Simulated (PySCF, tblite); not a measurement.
# C₃H₁₂Ge₂Si₂: geometry, infrared bands and NMR shifts

Aim: predict the infrared bands and NMR shifts of C₃H₁₂Ge₂Si₂ (`[GeH3][GeH2][SiH2][Si@@H]1C=CC1`).

Computed with tblite 0.8.0 and PySCF 2.14.0, with density-fitted response routines of our own, on a single molecule in the gas phase. Atoms are numbered from 0 throughout.

## Step 1: The starting structure

19 atoms, charge 0, multiplicity 1; geometry from: force field or distance geometry start.

Bonds of the start (Å): Ge0–Ge1 2.39, Ge1–Si2 2.30, Si2–Si3 2.25, Si3–C4 1.83, C4–C5 1.39, C5–C6 1.50, C6–Si3 1.73, Ge0–H7 1.54, Ge0–H8 1.55, Ge0–H9 1.55, Ge1–H10 1.56, Ge1–H11 1.56, Si2–H12 1.47, Si2–H13 1.47, Si3–H14 1.46, C4–H15 1.08, C5–H16 1.09, C6–H17 1.11, C6–H18 1.12.

## Step 2: Relaxing the molecule with GFN2-xTB

The job: settings as JSON, then the geometry in Å.

```
{"job": {"kind": "relax", "xc": "GFN2-xTB", "basis": "xTB"}, "charge": 0, "multiplicity": 1}
Ge     2.381700     1.131000     0.754300
Ge     1.491000    -1.037000     1.219000
Si     0.359200    -1.842700    -0.612800
Si    -1.439800    -0.555200    -1.029400
C     -1.049300     1.232600    -0.900800
C     -1.748000     1.442400     0.276700
C     -2.213500     0.022700     0.410400
H      3.049600     1.126500    -0.638000
H      1.234000     2.175000     0.777100
H      3.417000     1.508500     1.837700
H      2.665400    -2.005500     1.545800
H      0.538800    -0.968100     2.449800
H     -0.095300    -3.215700    -0.344000
H      1.242800    -1.821300    -1.789800
H     -2.341900    -0.896500    -2.130100
H     -0.468300     1.889500    -1.535200
H     -1.896600     2.325700     0.897900
H     -3.321600    -0.052300     0.345400
H     -1.815000    -0.450500     1.341200
```

The run is started by

```sh
> OMP_NUM_THREADS=1 python probes_run.py task.json out
```

One launch serves the whole session: the jobs run in the order shown.

Standard output:

```text
step      E/eV     max force
  0    -536.91873    7.076
  1    -537.52219    1.346
  2    -537.63538    0.930
  3    -537.80440    0.855
  4    -537.88747    0.786
  5    -537.96712    0.549
  6    -537.99956    0.390
  7    -538.02218    0.352
  8    -538.03852    0.318
  9    -538.05376    0.265
 10    -538.06331    0.216
 11    -538.06927    0.190
 12    -538.07468    0.184
 13    -538.07932    0.148
 14    -538.08222    0.126
 15    -538.08407    0.123
 16    -538.08561    0.095
 17    -538.08696    0.096
 18    -538.08792    0.069
 19    -538.08848    0.051
 20    -538.08891    0.051
 21    -538.08935    0.050
 22    -538.08976    0.051
 23    -538.09008    0.041
 24    -538.09040    0.053
 25    -538.09081    0.070
 26    -538.09141    0.078
 27    -538.09210    0.073
 28    -538.09264    0.050
 29    -538.09296    0.037
 30    -538.09319    0.046
 31    -538.09346    0.045
 32    -538.09381    0.059
 33    -538.09425    0.059
 34    -538.09471    0.046
 35    -538.09516    0.043
 36    -538.09556    0.055
 37    -538.09590    0.066
 38    -538.09620    0.059
 39    -538.09654    0.045
 40    -538.09695    0.051
 41    -538.09738    0.052
 42    -538.09772    0.045
 43    -538.09792    0.031
 44    -538.09804    0.027
 45    -538.09818    0.032
 46    -538.09838    0.042
 47    -538.09860    0.035
 48    -538.09879    0.037
 49    -538.09895    0.035
 50    -538.09913    0.035
 51    -538.09934    0.037
 52    -538.09956    0.031
 53    -538.09972    0.031
 54    -538.09982    0.027
 55    -538.09989    0.019
 56    -538.09994    0.020
 57    -538.10001    0.026
 58    -538.10008    0.024
 59    -538.10016    0.027
 60    -538.10025    0.023
 61    -538.10035    0.023
 62    -538.10043    0.022
 63    -538.10050    0.020
 64    -538.10055    0.016
 65    -538.10061    0.021
 66    -538.10070    0.030
 67    -538.10085    0.036
 68    -538.10108    0.039
 69    -538.10130    0.034
 70    -538.10146    0.024
 71    -538.10156    0.021
 72    -538.10165    0.024
 73    -538.10180    0.031
 74    -538.10199    0.046
 75    -538.10218    0.050
 76    -538.10234    0.039
 77    -538.10246    0.028
 78    -538.10256    0.023
 79    -538.10265    0.023
 80    -538.10274    0.033
 81    -538.10285    0.035
 82    -538.10301    0.033
 83    -538.10321    0.037
 84    -538.10341    0.031
 85    -538.10358    0.028
 86    -538.10375    0.032
 87    -538.10398    0.041
 88    -538.10438    0.047
 89    -538.10486    0.057
 90    -538.10530    0.061
 91    -538.10563    0.061
 92    -538.10590    0.064
 93    -538.10628    0.059
 94    -538.10689    0.045
 95    -538.10738    0.036
 96    -538.10786    0.039
 97    -538.10820    0.040
 98    -538.10856    0.041
 99    -538.10901    0.045
100    -538.10941    0.034
101    -538.10968    0.035
102    -538.10988    0.040
103    -538.11014    0.036
104    -538.11044    0.038
105    -538.11067    0.026
106    -538.11076    0.016
107    -538.11080    0.016
108    -538.11084    0.016
109    -538.11089    0.016
110    -538.11094    0.016
111    -538.11097    0.013
112    -538.11099    0.007
```

Along the way: (not every step is listed)

| step | energy from step 0 (eV) | largest force (eV/Å) |
| --- | --- | --- |
| 0 | 0.0000 | 7.0761 |
| 1 | -0.6035 | 1.3460 |
| 2 | -0.7167 | 0.9299 |
| 3 | -0.8857 | 0.8555 |
| 4 | -0.9687 | 0.7861 |
| 5 | -1.0484 | 0.5487 |
| 6 | -1.0808 | 0.3901 |
| 7 | -1.1035 | 0.3516 |
| 8 | -1.1198 | 0.3176 |
| 17 | -1.1682 | 0.0958 |
| 26 | -1.1727 | 0.0777 |
| 35 | -1.1764 | 0.0430 |
| 44 | -1.1793 | 0.0266 |
| 53 | -1.1810 | 0.0309 |
| 62 | -1.1817 | 0.0225 |
| 71 | -1.1828 | 0.0212 |
| 80 | -1.1840 | 0.0327 |
| 89 | -1.1861 | 0.0568 |
| 98 | -1.1898 | 0.0409 |
| 107 | -1.1921 | 0.0164 |
| 108 | -1.1921 | 0.0160 |
| 109 | -1.1922 | 0.0157 |
| 110 | -1.1922 | 0.0163 |
| 111 | -1.1922 | 0.0132 |
| 112 | -1.1923 | 0.0070 |

Distances of close pairs at the start and the end, largest changes first:

```csv
bond,before (Å),after (Å),change (Å)
Si3–C6,1.734,1.939,+0.206
Si2–Si3,2.251,2.318,+0.067
Si3–C4,1.834,1.898,+0.063
Ge1–Si2,2.299,2.358,+0.059
Ge0–H8,1.552,1.499,-0.052
C4–C5,1.385,1.334,-0.051
Ge0–H7,1.544,1.504,-0.040
Ge0–H9,1.545,1.505,-0.040
```

The next job starts from the end point, and lists it.

## Step 3: Vibrational analysis with GFN2-xTB

The job: settings as JSON, then the geometry in Å.

```
{"job": {"kind": "ir", "xc": "GFN2-xTB", "basis": "xTB"}, "charge": 0, "multiplicity": 1}
Ge     2.275073     1.168613     0.868453
Ge     1.574363    -1.092950     1.128883
Si     0.322716    -2.044666    -0.628301
Si    -1.396808    -0.581501    -1.155014
C     -0.957385     1.255435    -0.969330
C     -1.674658     1.416830     0.143764
C     -2.326418     0.091473     0.408455
H      2.437475     1.576901    -0.569879
H      1.344173     2.195691     1.440280
H      3.609755     1.495612     1.482937
H      2.806914    -1.889107     1.522513
H      0.810760    -1.149370     2.439371
H     -0.137531    -3.378061    -0.219211
H      1.218286    -2.274670    -1.770636
H     -2.296427    -0.887427    -2.279610
H     -0.356651     2.000498    -1.468477
H     -1.796093     2.299580     0.755556
H     -3.413486     0.139065     0.368909
H     -2.053863    -0.332698     1.376561
```

Standard output:

```text
mode    cm-1     km/mol
  1      -6.3      0.01
  2      36.7      0.20
  3      50.2      0.20
  4      61.5      1.57
  5     109.0      0.44
  6     123.0      0.92
  7     129.3      1.60
  8     247.5      3.20
  9     254.3     24.45
 10     301.3      3.52
 11     339.1      1.51
 12     347.6     14.29
 13     383.8     18.06
 14     390.4     42.16
 15     427.4     11.97
 16     518.2     84.07
 17     529.3    141.68
 18     533.3    349.68
 19     573.0    305.90
 20     601.4     23.16
 21     618.5    173.13
 22     649.9    300.46
 23     663.4     64.31
 24     692.7    172.72
 25     795.0     37.37
 26     799.3    106.20
 27     808.3    433.22
 28     810.7    187.24
 29     873.7     85.90
 30     876.3    185.81
 31     882.0     83.51
 32     890.6    117.75
 33    1013.6      8.14
 34    1064.2      5.05
 35    1064.9      2.39
 36    1178.5      2.35
 37    1248.7      0.60
 38    1462.8      4.94
 39    1604.7      7.19
 40    1815.8    336.13
 41    1886.0    418.57
 42    1897.6    329.15
 43    1984.9    633.48
 44    2012.3    514.93
 45    2148.6    395.19
 46    2180.4    312.83
 47    2186.4    331.62
 48    2952.2     50.85
 49    2990.4     37.14
 50    3041.7     46.66
 51    3063.3     68.83
```

The strongest bands and the atoms that carry them (share of the mass-weighted mode):

```
cm⁻¹  km/mol                      atoms
 533   349.7         H14 39 %, H12 37 %
 808   433.2  H8 26 %, H9 26 %, H7 24 %
1816   336.1         H10 58 %, H11 39 %
1886   418.6         H11 52 %, H10 41 %
1985   633.5           H7 49 %, H9 48 %
2012   514.9           H8 76 %, H7 16 %
2149   395.2                   H14 96 %
2186   331.6                   H12 96 %
```

## Step 4: Shielding tensors: PBE0/pcSseg-1

Same as in step 3 but for these lines:

```diff
@@ -1,2 +1,2 @@
-{"job": {"kind": "ir", "xc": "GFN2-xTB", "basis": "xTB"}, "charge": 0, "multiplicity": 1}
+{"job": {"kind": "nmr", "xc": "PBE0", "basis": "pcSseg-1"}, "charge": 0, "multiplicity": 1}
 Ge     2.275073     1.168613     0.868453
```

Level: GIAO PBE0/pcSseg-1 NMR shielding, non-relativistic, gas phase.

Standard output:

```text
coarse grid: 72864 points
cycle   1  E = -4852.9917610705  dE = -7.947e-01  |g| = 1.211e+00  |ddm| = 4.160e+00
cycle   2  E = -4852.9432231828  dE =  4.854e-02  |g| = 1.197e+00  |ddm| = 1.311e+00
cycle   3  E = -4853.0951965578  dE = -1.520e-01  |g| = 1.289e-01  |ddm| = 9.289e-01
cycle   4  E = -4853.0985014523  dE = -3.305e-03  |g| = 4.877e-02  |ddm| = 1.819e-01
cycle   5  E = -4853.0990728401  dE = -5.714e-04  |g| = 6.757e-03  |ddm| = 5.407e-02
cycle   6  E = -4853.0990811726  dE = -8.332e-06  |g| = 2.754e-03  |ddm| = 9.910e-03
final grid: 148016 points
cycle   7  E = -4853.0991183648  dE =  3.629e-06  |g| = 4.662e-03  |ddm| = 7.746e-03
cycle   8  E = -4853.0991052902  dE =  1.307e-05  |g| = 8.472e-03  |ddm| = 1.159e-02
cycle   9  E = -4853.0991242024  dE = -1.891e-05  |g| = 4.324e-04  |ddm| = 7.269e-03
cycle  10  E = -4853.0991242617  dE = -5.927e-08  |g| = 8.466e-05  |ddm| = 6.230e-04
cycle  11  E = -4853.0991242623  dE = -6.385e-10  |g| = 3.784e-06  |ddm| = 4.678e-05
converged SCF energy = -4853.0991242623

GIAO shielding tensors (ppm)
atom      isotropic    diamagn.    paramagn.     s11        s22        s33       span
  0 Ge    1667.758    2756.498   -1088.740   1627.903   1665.899   1709.471     81.568
  1 Ge    1719.960    2757.902   -1037.942   1687.511   1705.155   1767.216     79.705
  2 Si     460.576     880.355    -419.779    445.841    459.103    476.784     30.944
  3 Si     379.723     879.121    -499.399    344.055    369.852    425.261     81.205
  4 C       42.030     258.433    -216.403    -65.824     34.737    157.176    223.000
  5 C       21.187     259.649    -238.462    -97.317     20.476    140.400    237.717
  6 C      165.856     255.498     -89.642    148.042    167.868    181.658     33.616
  7 H       28.600      30.203      -1.603     21.672     24.232     39.896     18.224
  8 H       28.401      30.496      -2.095     20.964     24.107     40.132     19.168
  9 H       28.296      29.284      -0.988     20.840     22.213     41.837     20.997
 10 H       28.132      29.512      -1.380     20.515     22.603     41.277     20.762
 11 H       28.309      30.471      -2.162     22.199     22.404     40.325     18.126
 12 H       27.911      28.349      -0.437     23.788     25.118     34.827     11.039
 13 H       27.990      28.536      -0.546     24.026     25.506     34.439     10.413
 14 H       26.185      28.251      -2.066     22.897     24.019     31.639      8.741
 15 H       25.583      33.233      -7.650     23.308     24.797     28.645      5.338
 16 H       24.509      32.633      -8.124     23.200     23.668     26.660      3.459
 17 H       29.614      29.820      -0.206     25.956     26.704     36.183     10.227
 18 H       29.819      32.607      -2.788     25.479     30.736     33.244      7.765
```

It took 2 min on 1 thread of Arm Neoverse N1, shared host; peak memory 1.1 GiB.

The references, computed at this level on geometries of the same kind, shield at (ppm): 1H TMS 31.72, 13C TMS 186.9, 29Si TMS 349.2, 73Ge GeMe4 1331. Their shielding less the atom's gives the shift. The references are single molecules in the gas phase. Atoms listed in one row are averaged.

```csv
atoms,environment,σ (ppm),δ (ppm)
C5,alkene CH,21.2,165.7
C4,alkene CH,42.0,144.9
C6,allylic sp3 CH2 bonded to Si,165.9,21.1
H16,hydrogen on an alkene CH,24.51,7.21
H15,hydrogen on an alkene CH,25.58,6.13
H14,"hydrogen on a silicon bonded to 2 C, Si, in a 4-membered ring",26.18,5.53
H12,"hydrogen on a silicon bonded to Ge, Si",27.91,3.81
H13,"hydrogen on a silicon bonded to Ge, Si",27.99,3.73
H10,"hydrogen on a germanium bonded to Ge, Si",28.13,3.59
H11,"hydrogen on a germanium bonded to Ge, Si",28.31,3.41
"H7, H8, H9",hydrogen on a germanium bonded to Ge,28.43,3.28
H17,hydrogen on an allylic sp3 CH2 bonded to Si,29.61,2.10
H18,hydrogen on an allylic sp3 CH2 bonded to Si,29.82,1.90
Ge0,"germanium bonded to Ge, 3 H",1668,-337
Ge1,"germanium bonded to Ge, Si, 2 H",1720,-389
Si3,"silicon bonded to 2 C, Si, H, in a 4-membered ring",379.7,-30.6
Si2,"silicon bonded to Ge, Si, 2 H",460.6,-111.4
```

Charges from the same density, by scheme (e):

```
atoms  Mulliken    IAO  Hirshfeld  ESP fit
  Ge0      0.03   0.21       0.19     0.09
  Ge1     -0.28   0.08       0.14     0.14
  Si2      0.22   0.17       0.15     0.02
  Si3      0.51   0.60       0.27     0.42
   C4     -0.37  -0.42      -0.15    -0.44
   C5     -0.11  -0.11      -0.03     0.08
   C6     -0.47  -0.52      -0.16    -0.44
```

Mayer bond orders: Ge0–Ge1 0.90, Ge1–Si2 0.87, Si2–Si3 0.90, Si3–C4 0.94, C4–C5 1.80, C5–C6 1.01, C6–Si3 0.90.

Ring of atoms Si3, C4, C5, C6: NICS(0) 2.1, NICS(1) -1.9, NICS(1)zz 0.6 ppm (means of both faces).

## Step 5: What came out

| quantity | value |
| --- | --- |
| strongest single infrared mode (GFN2-xTB) | 1985 cm⁻¹, 633 km/mol |
| zero-point energy (GFN2-xTB) | 74.5 kcal/mol |
| 13C shifts against TMS (PBE0/pcSseg-1) | 165.7, 144.9, 21.1 ppm |
| 1H shifts against TMS (PBE0/pcSseg-1, means over atoms taken as alike) | 7.21, 6.13, 5.53, 3.81, 3.73, 3.59, 3.41, 3.28, 2.10, 1.90 ppm |
| 73Ge shifts against GeMe4 (PBE0/pcSseg-1) | -337, -389 ppm |
| 29Si shifts against TMS (PBE0/pcSseg-1) | -30.6, -111.4 ppm |

**Reading.** The optimisation took 112 steps and gained 1.192 eV; among the close pairs (by a distance rule), Si3–C6 changed most, from 1.734 to 1.939 Å. The lowest mode is slightly imaginary (6i cm⁻¹), a soft motion within the noise of the Hessian, so the minimum is not strictly shown. The strongest single mode, at 1985 cm⁻¹, moves mainly H7 and H9. GFN2-xTB is a fitted tight-binding method: band positions and strengths are rough. Its intensities can rank the bands wrongly. At PBE0/pcSseg-1: The largest span, 238 ppm, is at C5, where the paramagnetic term is -238 ppm. Spin-orbit coupling is left out, which matters for shieldings and couplings at and beside the heavy atoms.
